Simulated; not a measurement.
# Ag started in the widest void in diamond Si, 65 atoms, charge +1, part 2 of 4

unnamed code, PAW.

## (3) HSE06 single point

The input, in.yaml:

```yaml
crystal:
  lattice:
    - [10.865579, 0.000000, 0.000000]
    - [0.000000, 10.865579, 0.000000]
    - [0.000000, 0.000000, 10.865579]
  atoms:
    - { symbol: Si, position: [0.999132, 0.999285, 0.999053] }
    - { symbol: Si, position: [0.998414, 0.998556, 0.498184] }
    - { symbol: Si, position: [0.998412, 0.498379, 0.998336] }
    - { symbol: Si, position: [0.999106, 0.500618, 0.500372] }
    - { symbol: Si, position: [0.498230, 0.998535, 0.998329] }
    - { symbol: Si, position: [0.500442, 0.999276, 0.500363] }
    - { symbol: Si, position: [0.500427, 0.500592, 0.999027] }
    - { symbol: Si, position: [0.509050, 0.509141, 0.508951] }
    - { symbol: Si, position: [0.123968, 0.124192, 0.123934] }
    - { symbol: Si, position: [0.119378, 0.119606, 0.629412] }
    - { symbol: Si, position: [0.119341, 0.629674, 0.119328] }
    - { symbol: Si, position: [0.124502, 0.625197, 0.624947] }
    - { symbol: Si, position: [0.629479, 0.119556, 0.119299] }
    - { symbol: Si, position: [0.624970, 0.124710, 0.624956] }
    - { symbol: Si, position: [0.624970, 0.625194, 0.124432] }
    - { symbol: Si, position: [0.632410, 0.632640, 0.632377] }
    - { symbol: Si, position: [0.248070, 0.248233, 0.998349] }
    - { symbol: Si, position: [0.242372, 0.242583, 0.505478] }
    - { symbol: Si, position: [0.250108, 0.750739, 0.998245] }
    - { symbol: Si, position: [0.248641, 0.750498, 0.500580] }
    - { symbol: Si, position: [0.750546, 0.250314, 0.998229] }
    - { symbol: Si, position: [0.750310, 0.248819, 0.500596] }
    - { symbol: Si, position: [0.749683, 0.749842, 0.999623] }
    - { symbol: Si, position: [0.751617, 0.751823, 0.498678] }
    - { symbol: Si, position: [0.374179, 0.374347, 0.120110] }
    - { symbol: Si, position: [0.375523, 0.375732, 0.628871] }
    - { symbol: Si, position: [0.374524, 0.874534, 0.124671] }
    - { symbol: Si, position: [0.374796, 0.875042, 0.624593] }
    - { symbol: Si, position: [0.874362, 0.374700, 0.124665] }
    - { symbol: Si, position: [0.874883, 0.374955, 0.624591] }
    - { symbol: Si, position: [0.874699, 0.874884, 0.124501] }
    - { symbol: Si, position: [0.875280, 0.875452, 0.625370] }
    - { symbol: Si, position: [0.248067, 0.998611, 0.247984] }
    - { symbol: Si, position: [0.250106, 0.998468, 0.750464] }
    - { symbol: Si, position: [0.242372, 0.505772, 0.242276] }
    - { symbol: Si, position: [0.248657, 0.500828, 0.750243] }
    - { symbol: Si, position: [0.750565, 0.998469, 0.250029] }
    - { symbol: Si, position: [0.749665, 0.999882, 0.749588] }
    - { symbol: Si, position: [0.750297, 0.500860, 0.248556] }
    - { symbol: Si, position: [0.751642, 0.498940, 0.751545] }
    - { symbol: Si, position: [0.374177, 0.120355, 0.374111] }
    - { symbol: Si, position: [0.374513, 0.124855, 0.874312] }
    - { symbol: Si, position: [0.375530, 0.629113, 0.375529] }
    - { symbol: Si, position: [0.374778, 0.624834, 0.874823] }
    - { symbol: Si, position: [0.874368, 0.124860, 0.374477] }
    - { symbol: Si, position: [0.874664, 0.124738, 0.874671] }
    - { symbol: Si, position: [0.874850, 0.624840, 0.374728] }
    - { symbol: Si, position: [0.875288, 0.625580, 0.875233] }
    - { symbol: Si, position: [0.998392, 0.248246, 0.248030] }
    - { symbol: Si, position: [0.998244, 0.250274, 0.750536] }
    - { symbol: Si, position: [0.998249, 0.750748, 0.250057] }
    - { symbol: Si, position: [0.999676, 0.749845, 0.749633] }
    - { symbol: Si, position: [0.505600, 0.242512, 0.242276] }
    - { symbol: Si, position: [0.500595, 0.248851, 0.750259] }
    - { symbol: Si, position: [0.500613, 0.750453, 0.248617] }
    - { symbol: Si, position: [0.498727, 0.751831, 0.751601] }
    - { symbol: Si, position: [0.120187, 0.374381, 0.374100] }
    - { symbol: Si, position: [0.124717, 0.374681, 0.874291] }
    - { symbol: Si, position: [0.124712, 0.874549, 0.374423] }
    - { symbol: Si, position: [0.124599, 0.874869, 0.874626] }
    - { symbol: Si, position: [0.629020, 0.375712, 0.375461] }
    - { symbol: Si, position: [0.624661, 0.374978, 0.874774] }
    - { symbol: Si, position: [0.624654, 0.875055, 0.374688] }
    - { symbol: Si, position: [0.625457, 0.875454, 0.875214] }
    - { symbol: Ag, position: [0.377382, 0.377442, 0.377076] }
  symmetry: { detect: false }
kpoints:
  mp_grid: { grid: [1, 1, 1], shift: [0.25, 0.25, 0.25] }
hamiltonian:
  xc: hse06
total_charge: 1
scf:
  occupations: { method: fermi_dirac, width: 0.01 }
output:
  forces: true
  eigenvalues: true
  populations: true
  charged_corrections: { epsilon: 11.7 }
  eigenstates: { kpoints: [[0.25, 0.25, 0.25]], e_range: [-6.0, 6.0], localisation: true }
```

Command:

```
> dft run in.yaml --threads 2 --pin off --max-ram 61750MiB --runs-dir r --events-out ev --progress --plain --backend cuda --devices 0, --max-vram 37GiB
```

Output:

```text
Pseudopotentials: kind: paw
Functional definition: HSE06
  parameter a = 0.25
  parameter omega = 0.11/bohr
  exchange = pbe_x - a*pbe_x_sr(omega) + a*exact_x_sr(omega)
  correlation = pbe_c
Crystal: 65 atoms, lattice volume = 1282.799 Å³
Basis set: ecut = 420 eV, 25173 PW (Γ), exchange–correlation on 150×150×150 points (8 copies of the dense FFT grid, shifted against one another)
Bands: 202, of which v1, the nominal top of the filled ones, is band 137 counted from 1 (136 counted from 0)
Symmetry: 1 space group operations
k-points: 1
Non-local potential: Si, projectors of the file, l = 0: 2, l = 1: 2, l = 2: 2
Non-local potential: Ag, projectors of the file, l = 0: 3, l = 1: 2, l = 2: 2, l = 3: 1
PAW form: soft (Blöchl's): semilocal exchange-correlation on the pseudo side does not see the compensation charge
PAW frozen core: Si, regenerated for the run's functional, and the local potential with it (the file was generated under x = pbe(κ = 0.804, μ = 0.2195149727645171), c = pbe(β = 0.06672455060314922))
PAW frozen core: Ag, regenerated for the run's functional, and the local potential with it (the file was generated under x = pbe(κ = 0.804, μ = 0.2195149727645171), c = pbe(β = 0.06672455060314922))
PAW one-centre angular grid: Si, 110 points (default); XC on 64 Gauss nodes
PAW one-centre angular grid: Ag, 590 points (default); XC on 96 Gauss nodes
Initial density: superposition of atomic densities (neutral atoms scaled as one to the charged cell's electrons: chi_scale 0, normalization atom), corrected by the library's trained network
Initial wavefunctions: pseudopotential atomic-orbital guess
Functional: x = pbe(κ = 0.804, μ = 0.2195149727645171), c = pbe(β = 0.06672455060314922), warm-up for x = pbe(κ = 0.804, μ = 0.2195149727645171) + 0.25 (exact − pbe) at short range (hse, ω = 0.20786987370883472 Å⁻¹), c = pbe(β = 0.06672455060314922); HSE06 as pw.x's `hse` composes it (authors' and Libxc's form: `xc: wpbeh`)
SCF iter   1: F=—  HF=-48286.550248 eV  |F-HF|=—  |Δ(HF+E_count)|=         —  Δρ=5.53e-3  dr2=8.23e-1  ethr=1.77e-3  ⟨swp⟩=19.0  Hψ=1179  notcnv=0
preconditioner: auto → none  [insulator: Δε(μ)=0.990 eV  Ē_g=7.931 eV  σ=0.010 eV  W_gap=1.00  n_scr=202 (ndim 8)  ℏωp=16.9 eV  f_vac=0.000  D(μ)=0.00/eV (n_scr^D=0)]
SCF iter   2: F=—  HF=-48286.435413 eV  |F-HF|=—  |Δ(HF+E_count)|=   1.15e-1  Δρ=2.20e-3  dr2=1.36e-1  ethr=3.00e-4  ⟨swp⟩=6.0  Hψ=555  notcnv=0  defer=3
iter 3 solved again at ethr=2.95e-6 eV; its pass at ethr=4.96e-5 eV (dr2=8.08e-3 eV) is discarded
SCF iter   3: F=—  HF=-48286.414074 eV  |F-HF|=—  |Δ(HF+E_count)|=   2.13e-2  Δρ=8.80e-4  dr2=8.20e-3  ethr=2.95e-6  ⟨swp⟩=8.0  Hψ=1015  notcnv=0  defer=5
SCF iter   4: F=—  HF=-48286.414830 eV  |F-HF|=—  |Δ(HF+E_count)|=   7.55e-4  Δρ=2.72e-4  dr2=2.20e-3  ethr=2.95e-6  ⟨swp⟩=5.0  Hψ=492  notcnv=0  defer=5
SCF iter   5: F=-48286.414456 eV  HF=-48286.414461 eV  |F-HF|=4.40e-6  |Δ(HF+E_count)|=   3.69e-4  Δρ=3.88e-5  dr2=2.97e-5  ethr=8.02e-7  ⟨swp⟩=5.0  Hψ=398  notcnv=0  defer=4
SCF 1 stopped early in 5 iterations: F = -48286.414456 eV  dr2 = 2.97e-5
Initial density: handed on by an earlier stage of this run
Initial wavefunctions: those handed on with the density
Functional: x = pbe(κ = 0.804, μ = 0.2195149727645171) + 0.25 (exact − pbe) at short range (hse, ω = 0.20786987370883472 Å⁻¹), c = pbe(β = 0.06672455060314922); HSE06 as pw.x's `hse` composes it (authors' and Libxc's form: `xc: wpbeh`)
Exchange kernel: α = 0.2500, screened, ω = 0.2079 Å⁻¹, Wigner–Seitz truncation, v(0) = 943.1428 eV·Å³, q-mesh 1×1×1, nearest image of the exchange supercell L = 10.87 Å, pair-density grid 50×50×50, without the augmentation charges, whose exchange is taken in its separable form (sized by the pseudopotential files, 75×75×75 at the most)
Frozen-core exchange: fock
SCF iter   1: F=—  HF=-48321.023340 eV  |F-HF|=—  |Δ(HF+E_count)|=         —  Δρ=3.59e-3  dr2=1.68e-1  ethr=1.09e-7  ⟨swp⟩=12.0  Hψ=1350  notcnv=0
preconditioner: auto → none  [insulator: Δε(μ)=1.617 eV  Ē_g=9.171 eV  σ=0.010 eV  W_gap=1.00  n_scr=202 (ndim 8)  ℏωp=16.9 eV  f_vac=0.000  D(μ)=0.00/eV (n_scr^D=0)]
SCF iter   2: F=—  HF=-48320.971233 eV  |F-HF|=—  |Δ(HF+E_count)|=   5.21e-2  Δρ=1.59e-3  dr2=4.22e-2  ethr=1.09e-7  ⟨swp⟩=5.0  Hψ=871  notcnv=0
SCF iter   3: F=—  HF=-48321.076493 eV  |F-HF|=—  |Δ(HF+E_count)|=   1.05e-1  Δρ=1.18e-3  dr2=4.75e-2  ethr=1.09e-7  ⟨swp⟩=6.0  Hψ=958  notcnv=0
SCF iter   4: F=—  HF=-48321.071848 eV  |F-HF|=—  |Δ(HF+E_count)|=   4.64e-3  Δρ=4.54e-4  dr2=3.22e-2  ethr=1.09e-7  ⟨swp⟩=5.0  Hψ=880  notcnv=0
SCF iter   5: F=—  HF=-48321.066157 eV  |F-HF|=—  |Δ(HF+E_count)|=   5.69e-3  Δρ=1.58e-4  dr2=1.38e-3  ethr=1.09e-7  ⟨swp⟩=5.0  Hψ=756  notcnv=0
SCF iter   6: F=—  HF=-48321.069641 eV  |F-HF|=—  |Δ(HF+E_count)|=   3.48e-3  Δρ=1.91e-4  dr2=6.53e-4  ethr=1.09e-7  ⟨swp⟩=5.0  Hψ=618  notcnv=0
SCF iter   7: F=—  HF=-48321.069464 eV  |F-HF|=—  |Δ(HF+E_count)|=   1.77e-4  Δρ=3.36e-5  dr2=1.16e-4  ethr=1.09e-7  ⟨swp⟩=3.0  Hψ=431  notcnv=0
SCF iter   8: F=-48321.069433 eV  HF=-48321.069449 eV  |F-HF|=1.57e-5  |Δ(HF+E_count)|=   1.55e-5  Δρ=1.40e-5  dr2=3.42e-5  ethr=3.26e-8  ⟨swp⟩=3.0  Hψ=371  notcnv=0
SCF 2 stopped early in 8 iterations: F = -48321.069433 eV  dr2 = 3.42e-5
  Residual-converged pass: ⟨swp⟩=4.0  Hψ=591  notcnv=0  max |occ|·‖R‖ = 6.7e-6 eV (tolerance 6.7e-6 eV)  dr2=3.55e-5  dr2_onsite=1.38e-7  max |Δocc| = 0.0e0
hybrid outer 1: dexx = +1.268e-1 eV, tail = 9.13e-5 eV
SCF iter   1: F=—  HF=-48321.068034 eV  |F-HF|=—  |Δ(HF+E_count)|=         —  Δρ=2.30e-5  dr2=2.96e-5  ethr=1.67e-7  ⟨swp⟩=6.0  Hψ=549  notcnv=0
preconditioner: auto → none  [insulator: Δε(μ)=1.666 eV  Ē_g=9.175 eV  σ=0.010 eV  W_gap=1.00  n_scr=202 (ndim 8)  ℏωp=16.9 eV  f_vac=0.000  D(μ)=0.00/eV (n_scr^D=0)]
SCF iter   2: F=—  HF=-48321.068028 eV  |F-HF|=—  |Δ(HF+E_count)|=   5.64e-6  Δρ=6.60e-6  dr2=1.63e-6  ethr=1.04e-8  ⟨swp⟩=3.0  Hψ=359  notcnv=0
SCF iter   3: F=—  HF=-48321.068030 eV  |F-HF|=—  |Δ(HF+E_count)|=   2.45e-6  Δρ=4.47e-6  dr2=1.19e-6  ethr=4.69e-10  ⟨swp⟩=6.0  Hψ=488  notcnv=0
SCF iter   4: F=—  HF=-48321.068030 eV  |F-HF|=—  |Δ(HF+E_count)|=   1.97e-7  Δρ=1.71e-6  dr2=1.40e-7  ethr=4.19e-10  ⟨swp⟩=5.0  Hψ=393  notcnv=0
SCF iter   5: F=—  HF=-48321.068030 eV  |F-HF|=—  |Δ(HF+E_count)|=   1.70e-8  Δρ=1.01e-6  dr2=2.01e-8  ethr=3.73e-11  ⟨swp⟩=4.0  Hψ=502  notcnv=0
SCF iter   6: F=-48321.068030 eV  HF=-48321.068030 eV  |F-HF|=1.43e-8  |Δ(HF+E_count)|=   8.99e-8  Δρ=7.83e-7  dr2=1.76e-8  ethr=1.14e-11 (applied; sched 3.66e-12)  ⟨swp⟩=7.0  Hψ=559  notcnv=0
SCF 3 converged in 6 iterations: F = -48321.068030 eV  dr2 = 1.76e-8
  Residual-converged pass: ⟨swp⟩=2.0  Hψ=335  notcnv=0  max |occ|·‖R‖ = 2.2e-6 eV (tolerance 2.5e-6 eV)  dr2=1.75e-8  dr2_onsite=2.75e-10  max |Δocc| = 0.0e0
[... from here the SCF cycle lines were not kept, up to the last twenty ...]
hybrid outer 2: dexx = +2.978e-6 eV, tail = 4.13e-8 eV, Δε = 7.74e-4 eV (about 2.12e-5 eV left of the loop's levels), ΔF = 2.72e-3 eV/Å (tail 5.19e-4)
NSCF: frozen V_eff on 1 k-points
hybrid SCF converged: 2 outer / 14 inner (+5 warm-up), last move |dexx| = 2.98e-6 eV, tail = 4.13e-8 eV
Stability not checked: this state was not tested for a lower state beside it, because the functional holds exact exchange (a hybrid, or Hartree-Fock), whose exchange loop this test does not read (fock_operator; see scf.lower_state_search)
Free energy (F): -48321.068030 eV
Harris-Foulkes:  -48321.068030 eV  (|F-HF|=1.43e-8)
Internal energy: -48321.068030 eV  (E = F + TS)
E sigma→0 (E₀):  -48321.068030 eV
Fermi energy:    6.677026 eV
--- Per-component energies (eV) ---
  E_band       = -372.505022
  E_kinetic    = 3116.569590
  E_local      = -7154.672630  (includes V_loc(G=0)·N_el)
  E_nonlocal   = 1700.087670
  E_hartree    = 3014.293918
  E_xc         = -3024.247657
  E_vxc        = -2626.429540  (∫ρ·V_xc dr)
  E_exx        = -436.573488  (= α·E_x^exact, valence–valence)
  E_paw        = -37000.717188  (= ΣΔE_a)
  E_vpaw       = -563.494411  (= ΣTr[D̂ρ^β])
  E_aug_tail   = 0.000694  (compensation charges beyond the density's cutoff)
  E_ewald      = -8531.446649
  E_core_change = -4.362291  (= ΣΔE_core)
  E_smearing   = -0.000000  (= −TS)
  E_closure    = -0.000000  (closes the sum)
  E_deformation_potential = 12.854090  (in the stress; not in F)
  Σ components = -48321.068030   (vs F -48321.068030, Δ=7.28e-12)
--- Forces (eV/Å), atoms counted from 1 ---
  atom   1  Si    -0.00066158    -0.00005634    -0.00141415
  atom   2  Si    -0.00225588    -0.00167692     0.01012672
  atom   3  Si    -0.00343768     0.01166124    -0.00235188
  atom   4  Si    -0.00886904    -0.01106746    -0.01177299
  atom   5  Si     0.01239023    -0.00126326    -0.00214317
  atom   6  Si    -0.01158479    -0.00826981    -0.01105973
  atom   7  Si    -0.01014554    -0.00994501    -0.00865416
  atom   8  Si    -0.00003027     0.00428675     0.00273602
  atom   9  Si     0.00652429     0.00498982     0.00526483
  atom  10  Si     0.02814879     0.02641611    -0.01313916
  atom  11  Si     0.03038102    -0.01323392     0.02681839
  atom  12  Si     0.00559064     0.00132558     0.00213739
  atom  13  Si    -0.01184921     0.02612259     0.02612366
  atom  14  Si     0.00160088     0.00574570     0.00088793
  atom  15  Si     0.00197003     0.00167138     0.00519388
  atom  16  Si    -0.03594445    -0.03768671    -0.03678577
  atom  17  Si     0.00465449     0.00532901    -0.00813228
  atom  18  Si    -0.01445384    -0.01427506     0.01846364
  atom  19  Si    -0.01423670    -0.00661368     0.00034193
  atom  20  Si     0.00318485    -0.00301111    -0.01133313
  atom  21  Si    -0.00650465    -0.01401743     0.00011281
  atom  22  Si    -0.00174952     0.00260472    -0.01238219
  atom  23  Si    -0.00426998    -0.00390021    -0.00135660
  atom  24  Si    -0.00475961    -0.00376281     0.01283047
  atom  25  Si     0.00198117     0.00118983    -0.06531538
  atom  26  Si     0.00055367    -0.00154601     0.08384450
  atom  27  Si     0.00652894     0.00479330    -0.00435500
  atom  28  Si     0.00536968     0.00405881     0.00703960
  atom  29  Si     0.00504707     0.00753669    -0.00469323
  atom  30  Si     0.00167547     0.00735015     0.00878323
  atom  31  Si     0.00103309     0.00068386     0.01288082
  atom  32  Si     0.00164758     0.00190821    -0.01789512
  atom  33  Si     0.00468460    -0.00842965     0.00616677
  atom  34  Si    -0.01380005     0.00153847    -0.00537506
  atom  35  Si    -0.01625999     0.01773824    -0.01165768
  atom  36  Si     0.00181938    -0.01114171    -0.00352635
  atom  37  Si    -0.00653041     0.00136845    -0.01320749
  atom  38  Si    -0.00371875    -0.00253856    -0.00226404
  atom  39  Si    -0.00165892    -0.01350094     0.00520576
  atom  40  Si    -0.00515283     0.01275214    -0.00449405
  atom  41  Si     0.00256372    -0.06315265     0.00188596
  atom  42  Si     0.00700625    -0.00249997     0.00467254
  atom  43  Si     0.00026346     0.08336696    -0.00283486
  atom  44  Si     0.00590809     0.00825060     0.00296476
  atom  45  Si     0.00444662    -0.00278888     0.00761051
  atom  46  Si     0.00280051     0.01264888     0.00024905
  atom  47  Si     0.00300904     0.00761891     0.00737542
  atom  48  Si     0.00160144    -0.01796280     0.00166405
  atom  49  Si    -0.00761898     0.00573258     0.00600398
  atom  50  Si     0.00321675    -0.01310158    -0.00830672
  atom  51  Si     0.00209284    -0.00655158    -0.01334152
  atom  52  Si    -0.00147360    -0.00334343    -0.00417544
  atom  53  Si     0.01767047    -0.01423557    -0.01280650
  atom  54  Si    -0.01033972     0.00161166    -0.00332513
  atom  55  Si    -0.01104356    -0.00125259     0.00344329
  atom  56  Si     0.01396560    -0.00648377    -0.00545388
  atom  57  Si    -0.06262498     0.00203750     0.00070837
  atom  58  Si    -0.00273929     0.00757095     0.00529199
  atom  59  Si    -0.00293432     0.00512709     0.00940029
  atom  60  Si     0.01155403     0.00264918     0.00137672
  atom  61  Si     0.08153904    -0.00137323    -0.00146290
  atom  62  Si     0.00808964     0.00594229     0.00382973
  atom  63  Si     0.00839466     0.00179610     0.00811323
  atom  64  Si    -0.01902877     0.00237908     0.00123437
  atom  65  Ag    -0.00322332     0.00090532     0.00425416
  max |Σ_I F_I| component: 2.55e-5 eV/Å
--- Charged-cell corrections in eV (Makov–Payne, q = +1.000 e, ε = 11.700) ---
  F (periodic)     = -48321.068030  (uncorrected; the corrections below are reported, never added to it)
  E_corr1          = +0.160690  (monopole, q²α_M/2εL)
  F Makov-Payne    = -48320.907341  (F + E_corr1; no measured alignment; for a localised charge, not one spread in a band: unchecked)
--- Band table (eV) ---
  k-point 0: bands = ["-91.8210", "-54.0213", "-53.9943", "-53.9937", "-6.9607", "-6.4244", "-6.3236", "-6.3235", "-5.8320", "-5.7612", "-5.7612", "-5.2920", "-5.2402", "-5.1677", "-5.1676", "-4.7630", "-4.7371", "-4.7371", "-4.6962", "-4.6961", "-4.6519", "-4.4877", "-4.4603", "-4.4601", "-3.9680", "-3.9263", "-3.9261", "-3.5937", "-3.5937", "-3.5598", "-3.3475", "-3.3381", "-3.3381", "-3.3043", "-3.3042", "-3.2598", "-2.1170", "-2.1163", "-1.9070", "-1.6923", "-1.6918", "-1.5496", "-1.5151", "-1.4940", "-1.4936", "-1.4197", "-1.4196", "-1.3976", "-1.3425", "-1.2328", "-1.2328", "-0.8912", "-0.8905", "-0.7824", "-0.5589", "-0.5587", "-0.4467", "-0.2997", "-0.1373", "-0.1371", "-0.0690", "0.0264", "0.0267", "0.7886", "0.8648", "0.8650", "1.0944", "1.1568", "1.1569", "1.4372", "1.6850", "1.6850", "1.7267", "1.7358", "1.7359", "1.7900", "1.8677", "1.8678", "2.3344", "2.4253", "2.4260", "2.4260", "2.5467", "2.5468", "2.5509", "2.6072", "2.6073", "2.6134", "2.7544", "2.7547", "2.8666", "2.9430", "2.9430", "2.9505", "2.9920", "2.9921", "3.1557", "3.1557", "3.1978", "3.2327", "3.2857", "3.2858", "3.6872", "3.6873", "3.7039", "3.7156", "3.7157", "3.7180", "3.7721", "3.7962", "3.7963", "4.0602", "4.0603", "4.0626", "4.0651", "4.0874", "4.0875", "4.1058", "4.2255", "4.2255", "4.4381", "4.4847", "4.4847", "4.5271", "4.7248", "4.7522", "4.7524", "4.9001", "4.9002", "4.9157", "5.0169", "5.0171", "5.2885", "5.4067", "5.4069", "5.8405", "5.8406", "7.5066", "7.6528", "7.6529", "8.0215", "8.1534", "8.1535", "8.4627", "8.5520", "8.6434", "8.6436", "8.6795", "8.7591", "8.7592", "8.9178", "8.9825", "8.9877", "8.9879", "9.0509", "9.0510", "9.1542", "9.1755", "9.1756", "9.2254", "9.2369", "9.2370", "9.4113", "9.5702", "9.5909", "9.5911", "9.6048", "9.6905", "9.6907", "9.7388", "9.7388", "9.7688", "9.7926", "9.7927", "9.8064", "9.9525", "9.9527", "10.3164", "10.3209", "10.3211", "10.4225", "10.4226", "10.4377", "10.4658", "10.4659", "10.4777", "10.4779", "10.4897", "10.6575", "10.6751", "10.6753", "10.6829", "10.7390", "10.7390", "10.7911", "10.8299", "10.8301", "11.0631", "11.0632", "11.1100", "11.1832", "11.2075"]
--- Löwdin populations: 65 sites ---
  site symbol       q [e]
     0     Si      3.9491
     1     Si      3.9469
     2     Si      3.9469
     3     Si      3.9461
     4     Si      3.9469
     5     Si      3.9461
     6     Si      3.9461
     7     Si      4.0309
     8     Si      3.9486
     9     Si      3.9251
    10     Si      3.9251
    11     Si      3.9496
    12     Si      3.9250
    13     Si      3.9496
    14     Si      3.9496
    15     Si      3.9268
    16     Si      3.9475
    17     Si      4.0359
    18     Si      3.9492
    19     Si      3.9462
    20     Si      3.9492
    21     Si      3.9462
    22     Si      3.9491
    23     Si      3.9463
    24     Si      3.9894
    25     Si      3.9977
    26     Si      3.9496
    27     Si      3.9506
    28     Si      3.9496
    29     Si      3.9506
    30     Si      3.9500
    31     Si      3.9505
    32     Si      3.9475
    33     Si      3.9492
    34     Si      4.0359
    35     Si      3.9462
    36     Si      3.9492
    37     Si      3.9491
    38     Si      3.9462
    39     Si      3.9463
    40     Si      3.9893
    41     Si      3.9496
    42     Si      3.9978
    43     Si      3.9506
    44     Si      3.9496
    45     Si      3.9500
    46     Si      3.9506
    47     Si      3.9505
    48     Si      3.9475
    49     Si      3.9492
    50     Si      3.9492
    51     Si      3.9491
    52     Si      4.0359
    53     Si      3.9462
    54     Si      3.9462
    55     Si      3.9463
    56     Si      3.9892
    57     Si      3.9496
    58     Si      3.9496
    59     Si      3.9500
    60     Si      3.9978
    61     Si      3.9506
    62     Si      3.9506
    63     Si      3.9505
    64     Ag     18.1921
  spilling = 0.009402 (of n_electrons = 274.000000)
```

It took 68 s on 1 × NVIDIA H100 80GB HBM3 with 2 threads of AMD EPYC 7R13, shared host; peak host memory 2.9 GiB.

At the single k point (¼, ¼, ¼) the filled levels end at 5.841 eV and the empty ones begin at 7.507 eV, a spacing of 1.67 eV.

The states next to the gap (eigenstates.tsv), from the top filled level:

```
level (eV)  spin  filling  atoms sharing it  main element  its share  largest atom
     -0.43  both     2.00              51.8            Si       0.97             –
     -0.43  both     2.00              51.8            Si       0.97             –
      0.00  both     2.00              64.5            Si       0.99             –
      0.00  both     2.00              64.5            Si       0.99             –
      1.67  both     0.00              54.1            Si       0.94             –
      1.81  both     0.00              64.3            Si       0.99             –
      1.81  both     0.00              64.3            Si       0.99             –
      2.18  both     0.00              59.8            Si       0.97             –
```

Forces by HSE06 reach 0.08 eV/Å at most on these atoms (on Si26).

[end of part 2 of 4]
